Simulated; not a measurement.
# Filling a Woods-Saxon well (radius 13.6 bohr*, depth 4.17 hartree*, edge 0.68 bohr*), with a point charge of +2 at the centre, 1 to 8 electrons, part 2 of 2

a radial solver, non-relativistic spin-polarised Kohn-Sham, LDA (Slater exchange, Perdew-Wang correlation), spherically averaged shells. Earlier steps stand in the parts before.

## 8. 7 electrons

Candidate: add 2s down. Settings of this run:

```ini
kind = woods-saxon
xc = PW
radius = 13.6  # bohr
depth = 4.17  # hartree
edge = 0.68  # bohr
z = 2  # e
electrons = 7
background = 0  # e
configuration = 1s2 1p(up 3, down 0) 2s2
```

Results of the run (chosen fields of its result record, rounded):

```text
{
  "status": "converged",
  "energy_total [hartree]": -30.7712792,
  "energy_kinetic [hartree]": 3.041266,
  "energy_external [hartree]": -36.9933,
  "energy_hartree [hartree]": 4.644812,
  "energy_xc [hartree]": -1.464056,
  "energy_background [hartree]": 0.0,
  "orbitals [level, occupation, hartree, mean radius in bohr]": [
    ["1s up", 1, -4.10327, 0.965558],
    ["1p up", 3, -3.67105, 8.39244],
    ["2s up", 1, -3.68802, 8.18274],
    ["1s down", 1, -4.10315, 0.964142],
    ["2s down", 1, -3.67014, 8.18148]
  ],
  "r2_mean [bohr^2]": 51.95288,
  "mag [bohr magneton]": 3,
  "err": 6.4e-10
}
```

Candidate: add 1d up. Changed: configuration = 1s2 1p(up 3, down 0) 1d(up 1, down 0) 2s(up 1, down 0).

Result:

```text
{
  "status": "converged",
  "energy_total [hartree]": -30.7473302,
  "energy_kinetic [hartree]": 3.09496,
  "energy_external [hartree]": -36.96758,
  "energy_hartree [hartree]": 4.613392,
  "energy_xc [hartree]": -1.488104,
  "energy_background [hartree]": 0.0,
  "orbitals [level, occupation, hartree, mean radius in bohr]": [
    ["1s up", 1, -4.11346, 0.964697],
    ["1p up", 3, -3.67718, 8.3721],
    ["1d up", 1, -3.64536, 8.7032],
    ["2s up", 1, -3.69424, 8.16165],
    ["1s down", 1, -4.11287, 0.962534]
  ],
  "r2_mean [bohr^2]": 52.88172,
  "mag [bohr magneton]": 5,
  "err": 1.3e-09
}
```

Candidate: add 1p down. Changed: configuration = 1s2 1p(up 3, down 1) 2s(up 1, down 0).

Result:

```text
{
  "status": "converged",
  "energy_total [hartree]": -30.7542882,
  "energy_kinetic [hartree]": 3.057804,
  "energy_external [hartree]": -36.98011,
  "energy_hartree [hartree]": 4.631104,
  "energy_xc [hartree]": -1.46309,
  "energy_background [hartree]": 0.0,
  "orbitals [level, occupation, hartree, mean radius in bohr]": [
    ["1s up", 1, -4.10785, 0.964846],
    ["1p up", 3, -3.67197, 8.37992],
    ["2s up", 1, -3.68901, 8.1674],
    ["1s down", 1, -4.10732, 0.963528],
    ["1p down", 1, -3.65406, 8.41338]
  ],
  "r2_mean [bohr^2]": 52.33441,
  "mag [bohr magneton]": 3,
  "err": 1.2e-09
}
```

Candidate: move 2s down to 1p down: the same state as a run above.

Candidate: move 2s down to 1d up: the same state as a run above.

Candidate: move 1p up to 1p down. Changed: configuration = 1s2 1p(up 2, down 1) 2s2.

Result:

```text
{
  "status": "converged",
  "energy_total [hartree]": -30.7595175,
  "energy_kinetic [hartree]": 3.040481,
  "energy_external [hartree]": -36.99192,
  "energy_hartree [hartree]": 4.643716,
  "energy_xc [hartree]": -1.451794,
  "energy_background [hartree]": 0.0,
  "orbitals [level, occupation, hartree, mean radius in bohr]": [
    ["1s up", 1, -4.10336, 0.965144],
    ["1p up", 2, -3.66638, 8.39665],
    ["2s up", 1, -3.68336, 8.18316],
    ["1s down", 1, -4.10332, 0.96468],
    ["1p down", 1, -3.66063, 8.40126],
    ["2s down", 1, -3.67762, 8.18313]
  ],
  "r2_mean [bohr^2]": 52.01024,
  "mag [bohr magneton]": 1,
  "err": 6.8e-10
}
```

Candidate: move 1p up to 1d up. Changed: configuration = 1s2 1p(up 2, down 0) 1d(up 1, down 0) 2s2.

Result:

```text
{
  "status": "converged",
  "energy_total [hartree]": -30.7396064,
  "energy_kinetic [hartree]": 3.076749,
  "energy_external [hartree]": -36.9785,
  "energy_hartree [hartree]": 4.62532,
  "energy_xc [hartree]": -1.463172,
  "energy_background [hartree]": 0.0,
  "orbitals [level, occupation, hartree, mean radius in bohr]": [
    ["1s up", 1, -4.10884, 0.965085],
    ["1p up", 2, -3.67262, 8.38957],
    ["1d up", 1, -3.64094, 8.71999],
    ["2s up", 1, -3.68961, 8.17893],
    ["1s down", 1, -4.10878, 0.963994],
    ["2s down", 1, -3.67186, 8.15718]
  ],
  "r2_mean [bohr^2]": 52.60876,
  "mag [bohr magneton]": 3,
  "err": 5.8e-10
}
```

| candidate | configuration | above the lowest (hartree*) |
| --- | --- | --- |
| add 2s down | 1s2 1p(up 3, down 0) 2s2 | lowest |
| add 1d up | 1s2 1p(up 3, down 0) 1d(up 1, down 0) 2s(up 1, down 0) | 0.0239 |
| add 1p down | 1s2 1p(up 3, down 1) 2s(up 1, down 0) | 0.0170 |
| move 2s down to 1p down | 1s2 1p(up 3, down 1) 2s(up 1, down 0) | 0.0170 |
| move 2s down to 1d up | 1s2 1p(up 3, down 0) 1d(up 1, down 0) 2s(up 1, down 0) | 0.0239 |
| move 1p up to 1p down | 1s2 1p(up 2, down 1) 2s2 | 0.0118 |
| move 1p up to 1d up | 1s2 1p(up 2, down 0) 1d(up 1, down 0) 2s2 | 0.0317 |

Lowest: 1s2 1p(up 3, down 0) 2s2.

## 9. N = 8

Candidate: add 1p down. Settings of this run:

```ini
kind = woods-saxon
xc = PW
radius = 13.6  # bohr
depth = 4.17  # hartree
edge = 0.68  # bohr
z = 2  # e
electrons = 8
background = 0  # e
configuration = 1s2 1p(up 3, down 1) 2s2
```

Results of the run (chosen fields of its result record, rounded):

```text
{
  "status": "converged",
  "energy_total [hartree]": -34.3790233,
  "energy_kinetic [hartree]": 3.112739,
  "energy_external [hartree]": -41.33431,
  "energy_hartree [hartree]": 5.420463,
  "energy_xc [hartree]": -1.577916,
  "energy_background [hartree]": 0.0,
  "orbitals [level, occupation, hartree, mean radius in bohr]": [
    ["1s up", 1, -3.99746, 0.964716],
    ["1p up", 3, -3.57268, 8.56668],
    ["2s up", 1, -3.5888, 8.37914],
    ["1s down", 1, -3.99741, 0.964004],
    ["1p down", 1, -3.56217, 8.57208],
    ["2s down", 1, -3.57832, 8.37645]
  ],
  "r2_mean [bohr^2]": 56.84901,
  "mag [bohr magneton]": 2,
  "err": 7.6e-10
}
```

Candidate: add 1d up. Changed: configuration = 1s2 1p(up 3, down 0) 1d(up 1, down 0) 2s2.

Result:

```text
{
  "status": "converged",
  "energy_total [hartree]": -34.3648246,
  "energy_kinetic [hartree]": 3.147939,
  "energy_external [hartree]": -41.32316,
  "energy_hartree [hartree]": 5.4045,
  "energy_xc [hartree]": -1.594102,
  "energy_background [hartree]": 0.0,
  "orbitals [level, occupation, hartree, mean radius in bohr]": [
    ["1s up", 1, -4.00201, 0.964665],
    ["1p up", 3, -3.57793, 8.56042],
    ["1d up", 1, -3.54765, 8.84875],
    ["2s up", 1, -3.59405, 8.37496],
    ["1s down", 1, -4.00194, 0.963448],
    ["2s down", 1, -3.57251, 8.35399]
  ],
  "r2_mean [bohr^2]": 57.2924,
  "mag [bohr magneton]": 4,
  "err": 7.4e-10
}
```

Candidate: add 1d down. Changed: configuration = 1s2 1p(up 3, down 0) 1d(up 0, down 1) 2s2.

Result:

```text
{
  "status": "converged",
  "energy_total [hartree]": -34.3488174,
  "energy_kinetic [hartree]": 3.146594,
  "energy_external [hartree]": -41.32181,
  "energy_hartree [hartree]": 5.403857,
  "energy_xc [hartree]": -1.577463,
  "energy_background [hartree]": 0.0,
  "orbitals [level, occupation, hartree, mean radius in bohr]": [
    ["1s up", 1, -4.00197, 0.964623],
    ["1p up", 3, -3.57393, 8.5505],
    ["2s up", 1, -3.59013, 8.35944],
    ["1s down", 1, -4.00186, 0.963558],
    ["1d down", 1, -3.53321, 8.87667],
    ["2s down", 1, -3.57952, 8.3818]
  ],
  "r2_mean [bohr^2]": 57.32794,
  "mag [bohr magneton]": 2,
  "err": 9.4e-10
}
```

Candidate: move 1p down to 1d up: the same state as a run above.

Candidate: move 1p down to 1d down: the same state as a run above.

Candidate: move 1p up to 1p down. Changed: configuration = 1s2 1p(up 2, down 2) 2s2.

Result:

```text
{
  "status": "converged",
  "energy_total [hartree]": -34.3738133,
  "energy_kinetic [hartree]": 3.112383,
  "energy_external [hartree]": -41.3338,
  "energy_hartree [hartree]": 5.420093,
  "energy_xc [hartree]": -1.572493,
  "energy_background [hartree]": 0.0,
  "orbitals [level, occupation, hartree, mean radius in bohr]": [
    ["1s up", 1, -3.99745, 0.964382],
    ["1p up", 2, -3.56793, 8.56934],
    ["2s up", 1, -3.58406, 8.37818],
    ["1s down", 1, -3.99745, 0.964382],
    ["1p down", 2, -3.56793, 8.56934],
    ["2s down", 1, -3.58406, 8.37818]
  ],
  "r2_mean [bohr^2]": 56.86603,
  "mag [bohr magneton]": 0,
  "err": 2.4e-10
}
```

Candidate: move 1p up to 1d up. Changed: configuration = 1s2 1p(up 2, down 1) 1d(up 1, down 0) 2s2.

Result:

```text
{
  "status": "converged",
  "energy_total [hartree]": -34.3487822,
  "energy_kinetic [hartree]": 3.146773,
  "energy_external [hartree]": -41.32164,
  "energy_hartree [hartree]": 5.403499,
  "energy_xc [hartree]": -1.577417,
  "energy_background [hartree]": 0.0,
  "orbitals [level, occupation, hartree, mean radius in bohr]": [
    ["1s up", 1, -4.002, 0.964341],
    ["1p up", 2, -3.57394, 8.56492],
    ["1d up", 1, -3.5437, 8.85652],
    ["2s up", 1, -3.59007, 8.37679],
    ["1s down", 1, -4.00199, 0.963902],
    ["1p down", 1, -3.56345, 8.55576],
    ["2s down", 1, -3.57969, 8.35639]
  ],
  "r2_mean [bohr^2]": 57.34045,
  "mag [bohr magneton]": 2,
  "err": 5.8e-10
}
```

| candidate | configuration | above the lowest (hartree*) |
| --- | --- | --- |
| add 1p down | 1s2 1p(up 3, down 1) 2s2 | lowest |
| add 1d up | 1s2 1p(up 3, down 0) 1d(up 1, down 0) 2s2 | 0.0142 |
| add 1d down | 1s2 1p(up 3, down 0) 1d(up 0, down 1) 2s2 | 0.0302 |
| move 1p down to 1d up | 1s2 1p(up 3, down 0) 1d(up 1, down 0) 2s2 | 0.0142 |
| move 1p down to 1d down | 1s2 1p(up 3, down 0) 1d(up 0, down 1) 2s2 | 0.0302 |
| move 1p up to 1p down | 1s2 1p(up 2, down 2) 2s2 | 0.00521 |
| move 1p up to 1d up | 1s2 1p(up 2, down 1) 1d(up 1, down 0) 2s2 | 0.0302 |

Kept: 1s2 1p(up 3, down 1) 2s2.

From the same record, its empty bound levels (hartree) and its density (bohr, e/bohr³):

```text
empty: [["1d up", -3.5424], ["1f up", -3.5012], ["2p up", -3.4146], ["1g up", -3.4502], ["1d down", -3.5319], ["1f down", -3.4909], ["2p down", -3.4073], ["1g down", -3.44]]
r: [0.3016, 1.059, 1.817, 2.575, 3.333, 4.091, 4.849, 5.607, 6.364, 7.122, 7.88, 8.638, 9.396, 10.15, 10.91, 11.67, 12.43, 13.19, 13.94, 14.7]
n: [1.089, 0.08073, 0.008363, 0.001176, 0.0004142, 0.0004404, 0.0006136, 0.0008483, 0.001112, 0.001355, 0.0015, 0.001467, 0.001217, 0.0008143, 0.0004029, 0.0001311, 2.369e-05, 1.989e-06, 7.751e-08, 1.616e-09]
```

## 10. Trends over these counts

| N | configuration | unpaired | chemical potential (hartree*) | addition energy (hartree*) | rms radius (bohr*) |
| --- | --- | --- | --- | --- | --- |
| 1 | 1s(up 1, down 0) | 1 | -6.112 | 1.05 | 0.894 |
| 2 | 1s2 | 0 | -5.063 | 0.931 | 1.13 |
| 3 | 1s2 2s(up 1, down 0) | 1 | -4.131 | 0.107 | 4.18 |
| 4 | 1s2 2s2 | 0 | -4.025 | 0.116 | 5.41 |
| 5 | 1s2 1p(up 1, down 0) 2s2 | 1 | -3.909 | 0.0921 | 6.23 |
| 6 | 1s2 1p(up 3, down 0) 2s(up 1, down 0) | 4 | -3.817 | 0.101 | 6.82 |
| 7 | 1s2 1p(up 3, down 0) 2s2 | 3 | -3.716 | 0.108 | 7.21 |
| 8 | 1s2 1p(up 3, down 1) 2s2 | 2 | -3.608 | - | 7.54 |

Chemical potential E(N) - E(N-1); addition energy E(N+1) + E(N-1) - 2E(N).

Density of N = 8:

r (bohr*), 4πr² × density and a bar:
```
     0.30       1.24 ############################
     1.44       0.65 ###############
     2.58       0.10 ##
     3.71       0.07 ##
     4.85       0.18 ####
     5.99       0.44 ##########
     7.12       0.86 ###################
     8.26       1.29 #############################
     9.40       1.35 ##############################
    10.53       0.83 ###################
    11.67       0.22 #####
    12.81       0.02 
    13.94       0.00 
    15.08       0.00
```

## 11. What came out

The summary covers parts 1 to 2.

| quantity | value |
| --- | --- |
| closed shells at N | 2 and 4 |
| largest addition energy | 1.05 hartree* at N = 1 (of N = 1 to 7) |
| most unpaired electrons | 4 at N = 6 |
| polarisability at N = 2 | 1.659 bohr*³ |
| configuration at N = 8 | 1s2 1p(up 3, down 1) 2s2 |

In words: Shells close at N = 2 and 4, but the largest second difference in range falls at N = 1. Among the lowest states kept at each count, up to 4 electrons are unpaired (N = 6), since exchange favours parallel spins. The model keeps every shell spherical, so real clusters and dots, which can deform, may order levels otherwise.
